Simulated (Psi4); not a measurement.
**UCCSD/cc-pVTZ run of AsH2 (SMILES [AsH2])**

What is the vertical ionisation energy of AsH2 at UCCSD/cc-pVTZ? 

Program for the calculation: Psi4 1.11.

## (1) The molecule

AsH2: 3 atoms, total charge 0, spin state doublet. SMILES: `[AsH2]`. Geometry: relaxed at PBE0-D4/def2-TZVP.

Bond lengths: As1–H2 1.526 Å, As1–H3 1.526 Å. Angles: H2–As1–H3 90.7°.

## (2) The energy at UCCSD/cc-pVTZ

calc.py reads:

```python
import psi4

psi4.set_memory(2200000000)
psi4.set_num_threads(1)
psi4.set_output_file('run.log', False)

mol = psi4.geometry("""
0 2
As    -0.573310     0.327430    -0.274790
H      0.680410     0.795730     0.459110
H     -0.107090    -1.123160    -0.184320
symmetry c1
no_reorient
no_com
""")

options = {'reference': 'uhf', 'puream': True, 'e_convergence': 1e-09, 'd_convergence': 1e-08, 'scf_type': 'pk', 'num_frozen_docc': 9, 'maxiter': 100}
psi4.set_options(options)

result, w = psi4.energy('ccsd/cc-pVTZ', return_wfn=True)
print('E =', round(result, 9))
```

The run is started by

```console
$ python calc.py
```

run.log:

```text
[...]
  Running in c1 symmetry.
[...]
  Nuclear repulsion =   23.125517239658080
[...]
  Multiplicity = 2
[...]
  Nalpha       = 18
  Nbeta        = 17
[...]
    Number of basis functions: 71
[...]
   @UHF iter   1: -2234.66023386789266   -3.26659e+00   2.40578e-02 ADIIS/DIIS
[...]
   @UHF iter  13: -2235.38493376041333   -5.45697e-12   3.25718e-09 DIIS
[...]
   @S^2 Observed:                7.651286978E-01
[...]
    Orbital Energies [Eh]
    ---------------------
    Alpha Occupied:
       1A   -432.578954     2A    -56.302200     3A    -50.149680
       4A    -50.146225     5A    -50.145598     6A     -8.026312
       7A     -5.886649     8A     -5.877520     9A     -5.874454
      10A     -2.113827    11A     -2.112601    12A     -2.109223
      13A     -2.108672    14A     -2.105501    15A     -0.830536
      16A     -0.495065    17A     -0.417287    18A     -0.357498
    Alpha Virtual:
      19A      0.128335    20A      0.138155    21A      0.280120
      22A      0.282209    23A      0.310322    24A      0.332669
      25A      0.381434    26A      0.386049    27A      0.392113
[...]
  @UHF Final Energy: -2235.38493376041333
   => Energetics <=
    Nuclear Repulsion Energy =             23.1255172396580804
    One-Electron Energy =               -3162.2474276045477382
    Two-Electron Energy =                 903.7369766044760127
    Total Energy =                      -2235.3849337604133325
  UHF NO Occupations:
  HONO-2 :   16  A 1.9990722
  HONO-1 :   17  A 1.9938360
[...]
 Multipole Moments:
 ------------------------------------------------------------------------------------
     Multipole            Electronic (a.u.)      Nuclear  (a.u.)        Total (a.u.)
 ------------------------------------------------------------------------------------
 L = 1.  Multiply by 2.5417464519 to convert [e a0] to [Debye]
 Dipole X            :         34.7793971          -34.6687454            0.1106516
 Dipole Y            :        -19.8632857           19.8000968           -0.0631889
 Dipole Z            :         16.6699272          -16.6168909            0.0530362
 Magnitude           :                                                    0.1380198
[...]
      * MP2 total energy                      = -2235.581997904191667
[...]
      * CCSD total energy                     = -2235.602942634091960
```

Standard output:

```text
E = -2235.602942634
```

Wall time 2.4 min (1 thread of Intel Xeon at 2.50GHz (Skylake/Cascade Lake), shared host); peak memory 1 GiB.

## (3) The singlet cation at the same level

input.dat reads:

```
memory 2200 mb

molecule {
  1 1
  As    -1.08339888     0.61875302    -0.51927784
  H      1.28578855     1.50371177     0.86759216
  H     -0.20237077    -2.12246479    -0.34831432
  units au
  symmetry c1
}

set basis cc-pVTZ
set puream true
set e_convergence 1e-09
set d_convergence 1e-08
set scf_type pk
set num_frozen_docc 9

E, wfn = energy("ccsd", return_wfn=True)
```

The run is started by

```console
$ psi4 input.dat output.dat -n 1
```

output.dat:

```text
[...]
  Running in c1 symmetry.
[...]
  Nuclear repulsion =   23.125517310737862
[...]
  Multiplicity = 1
[...]
  Nalpha       = 17
  Nbeta        = 17
[...]
    Number of basis functions: 71
[...]
   @RHF iter   1: -2234.52650084254856   -3.13286e+00   2.22171e-02 DIIS/ADIIS
[...]
   @RHF iter   9: -2235.05627196160458   -1.90994e-11   8.55667e-09 DIIS
[...]
    Orbital Energies [Eh]
    ---------------------
    Doubly Occupied:
       1A   -432.928748     2A    -56.650385     3A    -50.496337
       4A    -50.493598     5A    -50.493074     6A     -8.371296
       7A     -6.230232     8A     -6.219744     9A     -6.216919
      10A     -2.465518    11A     -2.461187    12A     -2.457649
      13A     -2.446850    14A     -2.443822    15A     -1.095977
      16A     -0.779608    17A     -0.697805
[...]
  @RHF Final Energy: -2235.05627196160458
   => Energetics <=
    Nuclear Repulsion Energy =             23.1255173107378624
    One-Electron Energy =               -3150.4660841551449266
    Two-Electron Energy =                 892.2842948828022145
    Total Energy =                      -2235.0562719616045797
[...]
 Multipole Moments:
 ------------------------------------------------------------------------------------
     Multipole            Electronic (a.u.)      Nuclear  (a.u.)        Total (a.u.)
 ------------------------------------------------------------------------------------
 L = 1.  Multiply by 2.5417464519 to convert [e a0] to [Debye]
 Dipole X            :         -1.5569749            1.9492763            0.3923014
 Dipole Y            :          0.8068069           -1.0100898           -0.2032828
 Dipole Z            :          0.0000000            0.0000000            0.0000000
 Magnitude           :                                                    0.4418419
[...]
      * MP2 total energy                      = -2235.236794468333301
[...]
      * CCSD total energy                     = -2235.259646371915096
[...]
```

It took 74 s on 1 thread of Intel Xeon at 2.50GHz (Skylake/Cascade Lake), shared host; peak memory 1 GiB.

## (4) Results

Level: UCCSD/cc-pVTZ, 9 core orbitals frozen.

| quantity | value |
| --- | --- |
| doublet AsH2: total energy | -2235.60294 Eh |
| doublet AsH2: HOMO energy (Hartree–Fock orbitals) (highest over α and β) | -9.73 eV |
| doublet AsH2: LUMO energy (Hartree–Fock orbitals) (lowest over α and β) | 0.75 eV |
| doublet AsH2: correlation energy (9 core orbitals frozen) | -218.0 mEh |
| doublet AsH2: ⟨S²⟩ of the reference determinant | 0.765 |
| doublet AsH2: T1 diagnostic | 0.015 |
| singlet cation: total energy | -2235.25965 Eh |
| singlet cation: HOMO energy (Hartree–Fock orbitals) | -18.99 eV |
| singlet cation: LUMO energy (Hartree–Fock orbitals) | -8.23 eV |
| singlet cation: HOMO–LUMO gap (Hartree–Fock orbitals) | 10.76 eV |
| singlet cation: correlation energy (9 core orbitals frozen) | -203.4 mEh |
| singlet cation: T1 diagnostic | 0.009 |
| vertical ionisation energy (to the singlet cation) | 9.342 eV |

The vertical ionisation energy comes to 9.34 eV (901 kJ/mol). Only the singlet of the ionised species was computed; a triplet could lie lower.
